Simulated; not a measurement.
# Ti3Se: a trial structure relaxed, part 2 of 3

Aim: relax Ti3Se from this start, A15 type (Pm-3n, No. 223), and see where it ends.

DFT PBE, scalar-relativistic, plane waves, PAW. Earlier steps stand in the parts before.

### 3 Coarse relaxation

File input.yaml:

```yaml
crystal:
  lattice:
    - [5.2333322551, 0.0, 0.0]
    - [0.0, 5.2333322551, 0.0]
    - [0.0, 0.0, 5.2333322551]
  atoms:
    - { symbol: Ti, position: [0.0, 0.5, 0.25] }
    - { symbol: Ti, position: [0.0, 0.5, 0.75] }
    - { symbol: Ti, position: [0.25, 0.0, 0.5] }
    - { symbol: Ti, position: [0.75, 0.0, 0.5] }
    - { symbol: Ti, position: [0.5, 0.75, 0.0] }
    - { symbol: Ti, position: [0.5, 0.25, 0.0] }
    - { symbol: Se, position: [0.0, 0.0, 0.0] }
    - { symbol: Se, position: [0.5, 0.5, 0.5] }
basis:
  ecutwfc: 420
kpoints:
  mp_grid: { grid: [4, 4, 4] }
hamiltonian:
  xc: pbe
scf:
  occupations: { method: gaussian, width: 0.1 }
  lower_state_search: "off"
output:
  forces: true
  stress: true
  eigenvalues: true
relax:
  adjacent_minimum: "off"
  f_tol: 0.04
  max_steps: 70
  cell: { stress_tol: 0.4 }
```

Run with:

```sh
$ dft run input.yaml --threads 1 --pin off --max-ram 2560MiB --backend cpu --events-out ev --progress --plain --runs-dir out
```

What it wrote:

```text
Warning: RAYON_NUM_THREADS=1 ignored (pool sized by the plan → 1); use --threads N
Engine: dft, x86_64-unknown-linux-gnu
Pseudopotentials: kind: paw
Pseudopotential: Ti, paw, valence charge 12, recommended cutoff 420 eV (normal), Ti.paw
Pseudopotential: Se, paw, valence charge 16, recommended cutoff 420 eV (normal), Se.paw
Functional definition: PBE
  parameter kappa = 0.804
  parameter beta = 0.06672455060314922
  exchange = pbe_x(kappa = kappa, mu = beta*pi^2/3)
  correlation = pbe_c(beta = beta)
Crystal: 8 atoms, lattice volume = 143.329 Å³
Basis set: ecut = 420 eV, 2801 PW (Γ), exchange–correlation on 72×72×72 points (8 copies of the dense FFT grid, shifted against one another)
Bands: 63, of which v1, the nominal top of the filled ones, is band 52 counted from 1 (51 counted from 0)
Symmetry: 48 space group operations
Space group: Pm-3n (ITA 223), of the structure as read, at distance tolerance 5.2e-5 Å
k-points: 10 of 64
Non-local potential: Ti, projectors of the file, l = 0: 3, l = 1: 2, l = 2: 3, l = 3: 1
Non-local potential: Se, projectors of the file, l = 0: 2, l = 1: 2, l = 2: 3, l = 3: 1
PAW form: soft (Blöchl's): semilocal exchange-correlation on the pseudo side does not see the compensation charge
PAW one-centre angular grid: Ti, 590 points (default); XC on 64 Gauss nodes
PAW one-centre angular grid: Se, 590 points (default); XC on 64 Gauss nodes
Initial density: superposition of atomic densities (neutral atoms: chi_scale 0, normalization atom), corrected by the library's trained network
Initial wavefunctions: pseudopotential atomic-orbital guess
Functional: x = pbe(κ = 0.804, μ = 0.2195149727645171), c = pbe(β = 0.06672455060314922)
SCF iter   1: F=—  HF=-25938.666263 eV  |F-HF|=—  |Δ(HF+E_count)|=         —  Δρ=5.97e-3  dr2=2.86e-2  ethr=1.77e-3  ⟨swp⟩=6.3  Hψ=2393  notcnv=0
preconditioner: auto → Kerker (q_TF=auto, 2.586 Å⁻¹)  [metal: Δε(μ)=0.041 eV  Ē_g=5.006 eV  σ=0.100 eV  W_gap=0.23  n_scr=32 (ndim 8)  ℏωp=18.6 eV  f_vac=0.000  D(μ)=11.16/eV (n_scr^D=122)]
SCF iter   2: F=—  HF=-25938.660538 eV  |F-HF|=—  |Δ(HF+E_count)|=   5.73e-3  Δρ=2.53e-3  dr2=5.57e-3  ethr=2.75e-5  ⟨swp⟩=2.0  Hψ=809  notcnv=0
SCF iter   3: F=—  HF=-25938.660109 eV  |F-HF|=—  |Δ(HF+E_count)|=   4.29e-4  Δρ=8.43e-4  dr2=9.88e-4  ethr=5.36e-6  ⟨swp⟩=2.0  Hψ=740  notcnv=0
SCF iter   4: F=—  HF=-25938.660081 eV  |F-HF|=—  |Δ(HF+E_count)|=   2.78e-5  Δρ=2.16e-4  dr2=6.46e-5  ethr=9.50e-7  ⟨swp⟩=2.0  Hψ=754  notcnv=0
SCF iter   5: F=—  HF=-25938.660010 eV  |F-HF|=—  |Δ(HF+E_count)|=   7.08e-5  Δρ=5.12e-5  dr2=3.00e-6  ethr=6.21e-8  ⟨swp⟩=3.0  Hψ=1161  notcnv=0
SCF iter   6: F=—  HF=-25938.660010 eV  |F-HF|=—  |Δ(HF+E_count)|=   1.57e-7  Δρ=1.18e-5  dr2=1.41e-7  ethr=2.88e-9  ⟨swp⟩=2.0  Hψ=1054  notcnv=0
SCF iter   7: F=-25938.660010 eV  HF=-25938.660010 eV  |F-HF|=3.04e-8  |Δ(HF+E_count)|=   8.46e-8  Δρ=4.55e-6  dr2=2.83e-8  ethr=9.62e-11  ⟨swp⟩=9.0  Hψ=2538  notcnv=0
SCF 1 converged in 7 iterations: F = -25938.660010 eV  dr2 = 2.83e-8
relax step   1: F+E_penalty+E_count = -25938.66000971 eV  Δ(F+E_penalty+E_count) = +0.000e0 eV  max|allowed force component| = 2.006e-17 eV/Å  Δτ_max = 0.0000 Å  P = -10.169 GPa  Ω = 143.329 Å³  (7 SCF iters, dr2 threshold 1.00e-7 eV, accepted)
Crystal: 8 atoms, lattice volume = 123.373 Å³
Basis set: ecut = 420 eV, 2469 PW (Γ), exchange–correlation on 72×72×72 points (8 copies of the dense FFT grid, shifted against one another)
Initial density: handed on by an earlier stage of this run
Initial wavefunctions: those handed on with the density
iter 1 solved again at ethr=8.24e-4 eV; its pass at ethr=3.10e-3 eV (dr2=8.57e-1 eV) is discarded
SCF iter   1: F=—  HF=-25939.418116 eV  |F-HF|=—  |Δ(HF+E_count)|=         —  Δρ=1.77e-2  dr2=8.53e-1  ethr=8.24e-4  ⟨swp⟩=1.2  Hψ=3235  notcnv=0
preconditioner: auto → Kerker (q_TF=auto, 2.652 Å⁻¹)  [metal: Δε(μ)=0.034 eV  Ē_g=5.420 eV  σ=0.100 eV  W_gap=0.19  n_scr=32 (ndim 8)  ℏωp=20.1 eV  f_vac=0.000  D(μ)=9.17/eV (n_scr^D=92)]
SCF iter   2: F=—  HF=-25939.256939 eV  |F-HF|=—  |Δ(HF+E_count)|=   1.61e-1  Δρ=9.00e-3  dr2=2.57e-1  ethr=8.20e-4  ⟨swp⟩=2.3  Hψ=908  notcnv=0
SCF iter   3: F=—  HF=-25939.177301 eV  |F-HF|=—  |Δ(HF+E_count)|=   7.96e-2  Δρ=2.48e-3  dr2=1.69e-2  ethr=2.47e-4  ⟨swp⟩=2.0  Hψ=928  notcnv=0  defer=20
SCF iter   4: F=—  HF=-25939.171471 eV  |F-HF|=—  |Δ(HF+E_count)|=   5.83e-3  Δρ=1.08e-3  dr2=8.19e-4  ethr=1.62e-5  ⟨swp⟩=2.0  Hψ=1127  notcnv=0  defer=21
SCF iter   5: F=—  HF=-25939.171284 eV  |F-HF|=—  |Δ(HF+E_count)|=   1.88e-4  Δρ=2.59e-4  dr2=6.86e-5  ethr=7.88e-7  ⟨swp⟩=2.0  Hψ=1015  notcnv=0  defer=21
SCF iter   6: F=—  HF=-25939.170865 eV  |F-HF|=—  |Δ(HF+E_count)|=   4.18e-4  Δρ=7.20e-5  dr2=5.68e-6  ethr=6.60e-8  ⟨swp⟩=2.0  Hψ=1054  notcnv=0  defer=22
SCF iter   7: F=-25939.170864 eV  HF=-25939.170864 eV  |F-HF|=8.05e-8  |Δ(HF+E_count)|=   1.29e-6  Δρ=1.09e-5  dr2=1.38e-7  ethr=7.69e-10  ⟨swp⟩=9.1  Hψ=2637  notcnv=0
SCF 2 converged in 7 iterations: F = -25939.170864 eV  dr2 = 1.38e-7
relax step   2: F+E_penalty+E_count = -25939.17086373 eV  Δ(F+E_penalty+E_count) = -5.109e-1 eV  max|allowed force component| = 2.922e-17 eV/Å  Δτ_max = 0.0000 Å  P = +3.877 GPa  Ω = 123.373 Å³  energy of the carried Pulay correction = +1.889e-3 eV  (7 SCF iters, dr2 threshold 8.00e-7 eV, accepted)
Crystal: 8 atoms, lattice volume = 128.303 Å³
Basis set: ecut = 420 eV, 2517 PW (Γ), exchange–correlation on 72×72×72 points (8 copies of the dense FFT grid, shifted against one another)
iter 1 solved again at ethr=6.65e-5 eV; its pass at ethr=3.10e-3 eV (dr2=6.92e-2 eV) is discarded
SCF iter   1: F=—  HF=-25939.236011 eV  |F-HF|=—  |Δ(HF+E_count)|=         —  Δρ=4.97e-3  dr2=6.94e-2  ethr=6.65e-5  ⟨swp⟩=1.0  Hψ=3337  notcnv=0
preconditioner: auto → Kerker (q_TF=auto, 2.634 Å⁻¹)  [metal: Δε(μ)=0.043 eV  Ē_g=5.498 eV  σ=0.100 eV  W_gap=0.23  n_scr=32 (ndim 8)  ℏωp=19.7 eV  f_vac=0.000  D(μ)=9.16/eV (n_scr^D=92)]
SCF iter   2: F=—  HF=-25939.223256 eV  |F-HF|=—  |Δ(HF+E_count)|=   1.28e-2  Δρ=2.46e-3  dr2=2.03e-2  ethr=6.65e-5  ⟨swp⟩=2.0  Hψ=692  notcnv=0
SCF iter   3: F=—  HF=-25939.217213 eV  |F-HF|=—  |Δ(HF+E_count)|=   6.04e-3  Δρ=7.00e-4  dr2=1.36e-3  ethr=1.96e-5  ⟨swp⟩=2.0  Hψ=940  notcnv=0
SCF iter   4: F=—  HF=-25939.216718 eV  |F-HF|=—  |Δ(HF+E_count)|=   4.95e-4  Δρ=3.22e-4  dr2=8.02e-5  ethr=1.31e-6  ⟨swp⟩=2.0  Hψ=1087  notcnv=0
SCF iter   5: F=—  HF=-25939.216272 eV  |F-HF|=—  |Δ(HF+E_count)|=   4.46e-4  Δρ=7.93e-5  dr2=6.75e-6  ethr=7.72e-8  ⟨swp⟩=2.2  Hψ=1058  notcnv=0
SCF iter   6: F=-25939.216271 eV  HF=-25939.216271 eV  |F-HF|=1.98e-7  |Δ(HF+E_count)|=   1.05e-6  Δρ=2.11e-5  dr2=5.22e-7  ethr=7.69e-10  ⟨swp⟩=7.3  Hψ=2783  notcnv=0
SCF 3 converged in 6 iterations: F = -25939.216271 eV  dr2 = 5.22e-7
relax step   3: F+E_penalty+E_count = -25939.21627050 eV  Δ(F+E_penalty+E_count) = -4.541e-2 eV  max|allowed force component| = 4.971e-17 eV/Å  Δτ_max = 0.0000 Å  P = -0.726 GPa  Ω = 128.303 Å³  energy of the carried Pulay correction = +1.396e-3 eV  (6 SCF iters, dr2 threshold 8.00e-7 eV, accepted)
Crystal: 8 atoms, lattice volume = 127.476 Å³
iter 1 solved again at ethr=1.93e-6 eV; its pass at ethr=3.10e-3 eV (dr2=2.01e-3 eV) is discarded
SCF iter   1: F=—  HF=-25939.219228 eV  |F-HF|=—  |Δ(HF+E_count)|=         —  Δρ=8.09e-4  dr2=1.83e-3  ethr=1.93e-6  ⟨swp⟩=2.0  Hψ=2810  notcnv=0
preconditioner: auto → Kerker (q_TF=auto, 2.637 Å⁻¹)  [metal: Δε(μ)=0.036 eV  Ē_g=5.469 eV  σ=0.100 eV  W_gap=0.20  n_scr=32 (ndim 8)  ℏωp=19.7 eV  f_vac=0.000  D(μ)=9.24/eV (n_scr^D=92)]
SCF iter   2: F=—  HF=-25939.218895 eV  |F-HF|=—  |Δ(HF+E_count)|=   3.33e-4  Δρ=4.01e-4  dr2=5.31e-4  ethr=1.76e-6  ⟨swp⟩=2.0  Hψ=704  notcnv=0
SCF iter   3: F=—  HF=-25939.218308 eV  |F-HF|=—  |Δ(HF+E_count)|=   5.87e-4  Δρ=1.17e-4  dr2=3.89e-5  ethr=5.10e-7  ⟨swp⟩=2.0  Hψ=930  notcnv=0
SCF iter   4: F=—  HF=-25939.218294 eV  |F-HF|=—  |Δ(HF+E_count)|=   1.39e-5  Δρ=5.26e-5  dr2=2.03e-6  ethr=3.74e-8  ⟨swp⟩=2.0  Hψ=1087  notcnv=0
iter 5 did not close the SCF: its close was put off for the readings that it lacked (scf_convergence_deferred on its scf_iter line)
SCF iter   5: F=-25939.218294 eV  HF=-25939.218294 eV  |F-HF|=6.51e-8  |Δ(HF+E_count)|=   4.53e-7  Δρ=1.26e-5  dr2=1.67e-7  ethr=1.95e-9  ⟨swp⟩=2.1  Hψ=1074  notcnv=0
SCF iter   6: F=-25939.218294 eV  HF=-25939.218294 eV  |F-HF|=5.55e-9  |Δ(HF+E_count)|=   3.03e-8  Δρ=3.49e-6  dr2=1.42e-8  ethr=1.61e-10  ⟨swp⟩=2.5  Hψ=1967  notcnv=0
SCF 4 converged in 6 iterations: F = -25939.218294 eV  dr2 = 1.42e-8
relax step   4: F+E_penalty+E_count = -25939.21829392 eV  Δ(F+E_penalty+E_count) = -2.023e-3 eV  max|allowed force component| = 3.167e-17 eV/Å  Δτ_max = 0.0000 Å  P = -0.023 GPa  Ω = 127.476 Å³  energy of the carried Pulay correction = +1.478e-3 eV  (6 SCF iters, dr2 threshold 8.00e-7 eV, accepted)
Initial wavefunctions: pseudopotential atomic-orbital guess (no wavefunctions were taken with the density)
iter 1 solved again at ethr=2.18e-7 eV; its pass at ethr=3.10e-3 eV (dr2=2.27e-4 eV) is discarded
SCF iter   1: F=—  HF=-25939.215938 eV  |F-HF|=—  |Δ(HF+E_count)|=         —  Δρ=1.41e-4  dr2=3.05e-6  ethr=2.18e-7  ⟨swp⟩=3.2  Hψ=3747  notcnv=0
preconditioner: auto → Kerker (q_TF=auto, 2.637 Å⁻¹)  [metal: Δε(μ)=0.036 eV  Ē_g=5.478 eV  σ=0.100 eV  W_gap=0.20  n_scr=32 (ndim 8)  ℏωp=19.7 eV  f_vac=0.000  D(μ)=9.21/eV (n_scr^D=92)]
SCF iter   2: F=—  HF=-25939.215514 eV  |F-HF|=—  |Δ(HF+E_count)|=   4.24e-4  Δρ=7.65e-5  dr2=1.19e-6  ethr=2.93e-9  ⟨swp⟩=2.5  Hψ=1141  notcnv=0
SCF iter   3: F=—  HF=-25939.215515 eV  |F-HF|=—  |Δ(HF+E_count)|=   1.52e-6  Δρ=1.76e-5  dr2=9.07e-8  ethr=1.15e-9  ⟨swp⟩=3.0  Hψ=1172  notcnv=0
SCF iter   4: F=—  HF=-25939.215515 eV  |F-HF|=—  |Δ(HF+E_count)|=   6.63e-8  Δρ=2.14e-6  dr2=5.11e-9  ethr=8.72e-11  ⟨swp⟩=2.0  Hψ=1089  notcnv=0
iter 5 did not close the SCF: its close was put off for the readings that it lacked (scf_convergence_deferred on its scf_iter line)
SCF iter   5: F=-25939.215515 eV  HF=-25939.215515 eV  |F-HF|=4.66e-10  |Δ(HF+E_count)|=  7.28e-10  Δρ=1.17e-6  dr2=9.25e-10  ethr=4.92e-12  ⟨swp⟩=2.0  Hψ=1084  notcnv=0
SCF iter   6: F=-25939.215515 eV  HF=-25939.215515 eV  |F-HF|=3.64e-12  |Δ(HF+E_count)|=  6.84e-10  Δρ=2.05e-7  dr2=3.32e-11  ethr=1.00e-12  ⟨swp⟩=2.8  Hψ=1961  notcnv=0
SCF 5 converged in 6 iterations: F = -25939.215515 eV  dr2 = 3.32e-11
relax step   5: F+E_penalty+E_count = -25939.21551532 eV  Δ(F+E_penalty+E_count) = +2.779e-3 eV  max|allowed force component| = 4.093e-17 eV/Å  Δτ_max = 0.0000 Å  P = +0.006 GPa  Ω = 127.476 Å³  stress off target by 6.24e-3 GPa  SCF on the basis re-selected at this cell (its energy is not comparable with the rows above)  (6 SCF iters)
basis re-selected at this cell: Δ(F+E_penalty+E_count) = +2.779e-3 eV, ΔP = +0.029 GPa vs the last step (what re-selecting the basis moved, of the pressure what is left beyond the Pulay correction that the steps carried, after the strain that the cell walked since its last selection, with what the two solves' SCF thresholds leave and, on support functions, any second-order correction that the steps lacked; it is no measure of the basis error at this ecutwfc). This SCF's stress stands 6.24e-3 GPa from its target on what of the cell is left free (relax.cell.stress_tol is 4.00e-1 GPa) and its largest allowed force component is 4.09e-17 eV/Å (relax.f_tol is 4.00e-2 eV/Å): within both
SCF converged after 6 iterations
Free energy (F): -25939.215515 eV
Harris-Foulkes:  -25939.215515 eV  (|F-HF|=3.64e-12)
Internal energy: -25939.169464 eV  (E = F + TS)
E sigma→0 (E₀):  -25939.192489 eV
Entropy (-TS):   -0.046052 eV (-5.756 meV/atom)
Fermi energy:    15.325191 eV
--- Per-component energies (eV) ---
  E_band       = -1394.042020
  E_kinetic    = 1890.990139
  E_local      = -8455.051265  (includes V_loc(G=0)·N_el)
  E_nonlocal   = -1130.484696
  E_hartree    = 3920.515867
  E_xc         = -798.968359
  E_vxc        = -936.419737  (∫ρ·V_xc dr)
  E_paw        = -10118.415331  (= ΣΔE_a)
  E_vpaw       = -604.107834  (= ΣTr[D̂ρ^β])
  E_aug_tail   = -0.000338  (compensation charges beyond the density's cutoff)
  E_ewald      = -11247.755481
  E_smearing   = -0.046052  (= −TS)
  E_closure    = -0.000000  (closes the sum)
  Σ components = -25939.215515   (vs F -25939.215515, Δ=0.00e0)
--- Forces (eV/Å), atoms counted from 1 ---
  atom   1  Ti    -0.00000000     0.00000000    -0.00000000
  atom   2  Ti     0.00000000    -0.00000000     0.00000000
  atom   3  Ti    -0.00000000     0.00000000    -0.00000000
  atom   4  Ti     0.00000000    -0.00000000     0.00000000
  atom   5  Ti     0.00000000    -0.00000000     0.00000000
  atom   6  Ti    -0.00000000     0.00000000    -0.00000000
  atom   7  Se     0.00000000    -0.00000000     0.00000000
  atom   8  Se    -0.00000000    -0.00000000    -0.00000000
  max |Σ_I F_I| component: 5.64e-18 eV/Å
--- Stress (GPa, compression-positive) ---
        0.006240       0.000000      -0.000000
        0.000000       0.006240      -0.000000
       -0.000000      -0.000000       0.006240
  P = ⅓ Tr σ = 0.0062 GPa (0.062 kbar)
--- Band table (eV; the first three rows and the last of 10) ---
  k-point 0: bands = ["-41.2026", "-41.1387", "-41.1387", "-40.9610", "-40.9610", "-40.9610", "-34.0874", "-34.0874", "-34.0871", "-34.0871", "-34.0838", "-34.0838", "-34.0838", "-34.0837", "-34.0837", "-34.0837", "-18.0215", "-18.0215", "-17.9161", "-17.6090", "-17.6090", "-17.6090", "-17.3489", "-17.3489", "-17.3489", "-17.3356", "-17.3356", "-17.3356", "-17.2691", "-17.2691", "-17.2691", "-16.7665", "-16.7665", "-16.7665", "0.2188", "0.7368", "9.6077", "9.6077", "9.6077", "10.1745", "10.1745", "10.1745", "12.9886", "13.1392", "13.1392", "13.7121", "13.7121", "13.7121", "14.7238", "14.9127", "14.9127", "14.9127", "14.9487", "15.6438", "15.6438", "17.5190", "17.6867", "17.6867", "17.6867", "17.9222", "17.9222", "18.3082", "18.3082"]
  k-point 1: bands = ["-41.1887", "-41.1458", "-41.1178", "-40.9898", "-40.9610", "-40.9610", "-34.0874", "-34.0874", "-34.0872", "-34.0872", "-34.0838", "-34.0838", "-34.0838", "-34.0837", "-34.0837", "-34.0837", "-18.0164", "-17.9826", "-17.8029", "-17.6042", "-17.6042", "-17.5621", "-17.3843", "-17.3843", "-17.3721", "-17.3373", "-17.2943", "-17.2943", "-17.2809", "-17.2804", "-17.2804", "-16.9537", "-16.7667", "-16.7667", "0.3375", "0.7039", "9.3843", "9.5682", "9.7051", "9.7051", "10.1907", "10.1907", "13.1088", "13.6372", "13.8007", "13.8007", "13.8345", "14.0773", "14.7793", "14.8270", "14.8270", "14.9203", "15.3364", "15.5325", "15.5574", "16.6292", "17.3818", "17.4912", "17.4912", "17.8255", "17.8714", "17.9967", "18.0787"]
  k-point 2: bands = ["-41.1645", "-41.1645", "-41.0571", "-41.0571", "-40.9610", "-40.9610", "-34.0874", "-34.0874", "-34.0873", "-34.0873", "-34.0838", "-34.0838", "-34.0838", "-34.0838", "-34.0836", "-34.0836", "-18.0006", "-18.0006", "-17.6001", "-17.6001", "-17.4632", "-17.4632", "-17.3950", "-17.3950", "-17.3910", "-17.3910", "-17.3092", "-17.3092", "-17.3005", "-17.3005", "-17.2683", "-17.2683", "-16.7670", "-16.7670", "0.5648", "0.5648", "9.1442", "9.1442", "9.7882", "9.7882", "10.2354", "10.2354", "13.7957", "13.7957", "13.8934", "13.8934", "14.4546", "14.4546", "14.6763", "14.6763", "14.8824", "14.8824", "14.8978", "14.8978", "16.7784", "16.7784", "16.9764", "16.9764", "17.5145", "17.5145", "17.5924", "17.5924", "17.8652"]
  k-point 9: bands = ["-41.0616", "-41.0616", "-41.0616", "-41.0616", "-41.0616", "-41.0616", "-34.0874", "-34.0874", "-34.0874", "-34.0874", "-34.0836", "-34.0836", "-34.0836", "-34.0836", "-34.0836", "-34.0836", "-17.5674", "-17.5674", "-17.4732", "-17.4732", "-17.4732", "-17.4732", "-17.4732", "-17.4732", "-17.3102", "-17.3102", "-17.3102", "-17.3102", "-17.3102", "-17.3102", "-17.3098", "-17.3098", "-17.3098", "-17.3098", "0.7302", "0.7302", "9.6144", "9.6144", "9.6144", "9.6144", "9.6144", "9.6144", "14.1522", "14.1522", "14.1522", "14.1522", "14.1522", "14.1522", "15.5924", "15.5924", "15.5924", "15.5924", "15.5924", "15.5924", "15.6431", "15.6431", "15.6431", "15.6431", "17.5506", "17.5506", "17.5506", "17.5506", "17.5506"]
--- Relaxed structure (4 steps of the walk, 4 accepted, 1 SCFs on fresh bases) ---
  F+E_penalty+E_count = -25939.21551532 eV   max|allowed force component| = 4.093e-17 eV/Å   (the final SCF, on the basis selected at the relaxed cell)
  cell:  # Å, volume = 127.4764 Å³
    - [5.03280269137364, -4.196922337143851e-33, 3.6913657267422016e-33]
    - [-4.068527007518036e-33, 5.03280269137364, -1.2839532962581574e-34]
    - [3.948156385993833e-33, -1.2839532962581574e-34, 5.03280269137364]
  atoms:
    - { symbol: Ti, position: [-1.649346196849308e-34, 0.5, 0.25] }
    - { symbol: Ti, position: [-2.567459884578325e-34, 0.5, 0.7500000000000001] }
    - { symbol: Ti, position: [0.25, 5.410449711977207e-34, 0.5] }
    - { symbol: Ti, position: [0.7500000000000001, 3.509053515260746e-34, 0.5] }
    - { symbol: Ti, position: [0.5, 0.7500000000000001, 4.020341252633845e-35] }
    - { symbol: Ti, position: [0.5, 0.25, 5.82206748742566e-35] }
    - { symbol: Se, position: [1.2273780792009936e-33, 8.754664444054872e-35, 5.783732886685404e-35] }
    - { symbol: Se, position: [0.5, 0.5, 0.5] }
```

Wall time 19 s (1 thread of Intel Xeon 6975P-C (Granite Rapids), shared host); peak memory 0.47 GiB.

Step by step:

| step | energy from step 1 (eV/cell) | largest force component (eV/Å) | pressure (GPa) | volume (Å³) |
| --- | --- | --- | --- | --- |
| 1 | 0.0000 | 0.0000 | -10.17 | 143.33 |
| 2 | -0.5109 | 0.0000 | 3.88 | 123.37 |
| 3 | -0.5563 | 0.0000 | -0.73 | 128.30 |
| 4 | -0.5583 | 0.0000 | -0.02 | 127.48 |
| 5 | -0.5555 | 0.0000 | 0.01 | 127.48 |

Step 1 is the start. Step 5 repeats the geometry before it on a plane-wave basis chosen anew for that cell, so its energy need not be comparable with the rows above.

|  | before | after | change |
| --- | --- | --- | --- |
| a (Å) | 5.233 | 5.033 | -3.8 % |
| b (Å) | 5.233 | 5.033 | -3.8 % |
| c (Å) | 5.233 | 5.033 | -3.8 % |
| volume (Å³/atom) | 17.92 | 15.93 | -11.1 % |
| shortest distance (Å) | 2.617 | 2.516 | -3.8 % |
| space group (0.01 Å) | Pm-3n | Pm-3n | same |

The run keeps the 48 symmetry operations of the start, so it could not have lowered the symmetry.

(Part 2 of 3 ends here.)
